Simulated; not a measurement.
# EuH3Pd: the cost of one run

Computed with an electronic-structure code (DFT PBE, scalar-relativistic, plane waves, PAW; levels and slopes on a dense k mesh at the converged density, unless a step's input says otherwise).

## Step 1: Starting point

Symmetry: Pm-3m, No. 221, cubic system. The conventional cell has a = 3.800 Å, b = 3.800 Å, c = 3.800 Å, α = 90.00°, β = 90.00°, γ = 90.00°. Eu (site symmetry m-3m) is surrounded by 12 H at 2.69 Å. Around H (site symmetry 4/mmm) lie 2 Pd at 1.90 Å and 4 Eu at 2.69 Å. Around Pd (site symmetry m-3m) lie 6 H at 1.90 Å.

Structure file:

```
Eu H Pd
1.0
     3.80010    0.00000    0.00000
     0.00000    3.80010    0.00000
     0.00000    0.00000    3.80010
Eu H Pd
1 3 1
Cartesian
  1.9001 1.9001 1.9001
  1.9001 0.0000 0.0000
  0.0000 1.9001 0.0000
  0.0000 0.0000 1.9001
  0.0000 0.0000 0.0000
```

The structure comes from the Crystallography Open Database and is not relaxed.

## Step 2: Self-consistency and the dense mesh

Contents of input.yaml:

```yaml
crystal:
  lattice:
    - [3.8001, 0.0, 0.0]
    - [0.0, 3.8001, 0.0]
    - [0.0, 0.0, 3.8001]
  atoms:
    - { symbol: Eu, position: [0.5, 0.5, 0.5], spin: 7.0 }
    - { symbol: H, position: [0.5, 0.0, 0.0] }
    - { symbol: H, position: [0.0, 0.5, 0.0] }
    - { symbol: H, position: [0.0, 0.0, 0.5] }
    - { symbol: Pd, position: [0.0, 0.0, 0.0] }
basis:
  ecutwfc: 420
kpoints:
  mp_grid: { grid: [10, 10, 10] }
hamiltonian:
  xc: pbe
  pseudopotentials: { kind: paw }
scf:
  occupations: { method: gaussian, width: 0.05 }
output:
  forces: true
  eigenvalues: true
  eigenstates:
    nscf_kmesh: { grid: [28, 28, 28] }
    top_band: c6
    de_dk: true
    localisation: true
  stress: true
  populations: true
checkpoint:
  write: ck
  compress: false
  write_wavefunctions: false
  write_every: 100000
magnetization:
  spin_polarized: true
```

Run with:

```console
dft run input.yaml --threads 2 --pin off --max-ram 5120MiB --backend cpu --events-out ev --progress --plain --runs-dir out
```

What time and memory should one allow on 2 threads of Arm Neoverse N1, shared host?

About 87 s, with a peak of 0.98 GiB.
